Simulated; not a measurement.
# K3H4CF3: the cost of one run

Program: an electronic-structure code. Level of theory: DFT PBE+D3(BJ), scalar-relativistic, plane waves, PAW. These are calculated values, not measurements.

## Step 1: The system as given

The structure is trigonal, space group P3 (No. 143). Conventional cell: a = 3.781 Å, b = 3.781 Å, c = 29.087 Å, α = 90.00°, β = 90.00°, γ = 120.00°. F (site symmetry 3) has 3 K at 2.67 Å as nearest neighbours. Around K (site symmetry 3) lie 6 F at 2.67 Å. F (site symmetry 3) has 6 K at 2.67 Å as nearest neighbours. K (site symmetry 3) has 3 F at 2.67 Å as nearest neighbours. Around H (site symmetry 3) lie 1 C at 1.09 Å. C (site symmetry 3) is surrounded by 4 H at 1.09 Å. Only part of the 9 independent sites is listed.

Structure file:

```xyz
11
Lattice="3.7809 0.0000 0.0000 -1.8904 3.2744 0.0000 0.0000 0.0000 29.0874" Properties=species:S:1:pos:R:3 pbc="T T T"
F     0.0000    2.1829    8.5000
K     1.8904    1.0915   10.0435
F     0.0000    0.0000   11.5871
K     0.0000    2.1829   13.1306
F     1.8904    1.0915   14.6742
K     0.0000    0.0000   16.2177
H     0.0000    2.1829   19.1377
C     0.0000    2.1829   20.2277
H    -0.6378    1.3754   20.5874
H     1.0182    2.0343   20.5874
H    -0.3804    3.1390   20.5874
```

Slab cut from the bulk at the bulk's listed lattice constants, lower half held.

## Step 2: Relaxing the atoms

Input file input.yaml:

```yaml
crystal:
  lattice:
    - [3.78089996, 0.0, 0.0]
    - [-1.89044998, 3.27435541, 0.0]
    - [0.0, 0.0, 29.087429696]
  atoms:
    - { symbol: F, position: [0.33333333, 0.66666667, 0.292222451] }
    - { symbol: K, position: [0.66666667, 0.33333333, 0.3452881913] }
    - { symbol: F, position: [0.0, 0.0, 0.3983539317] }
    - { symbol: K, position: [0.33333333, 0.66666667, 0.4514196631] }
    - { symbol: F, position: [0.66666667, 0.33333333, 0.5044854034] }
    - { symbol: K, position: [0.0, 0.0, 0.5575511438] }
    - { symbol: H, position: [0.3333333333, 0.6666666667, 0.6579381505] }
    - { symbol: C, position: [0.3333333333, 0.6666666667, 0.6954113824] }
    - { symbol: H, position: [0.0413469034, 0.4200660484, 0.707777549] }
    - { symbol: H, position: [0.5799339512, 0.6212808548, 0.707777549] }
    - { symbol: H, position: [0.3787191454, 0.9586530968, 0.707777549] }
basis:
  ecutwfc: 600.0
  fft_grid_basis: typed
kpoints:
  mp_grid: { grid: [9, 9, 1] }
hamiltonian:
  xc: pbe
  dispersion: d3bj
scf:
  occupations: { method: gaussian, width: 0.05 }
output:
  forces: true
  eigenvalues: true
efield:
  axis: 3
  dipole_correction: true
  ramp_width: 0.04
relax:
  adjacent_minimum: "off"
  f_tol: 0.04
  max_steps: 40
  constraints: [{ sites: [0, 1, 2] }]
```

On the command line:

```console
> dft run input.yaml --threads 2 --pin off --max-ram 4423MiB --backend cpu --events-out ev --progress --plain --runs-dir out
```

**Question.** How long does this run take on 2 threads of Intel Xeon Platinum 8259CL at 2.50GHz (Skylake/Cascade Lake), shared host, and how much memory does it need?

About 3.2 min, with a peak of 0.94 GiB.
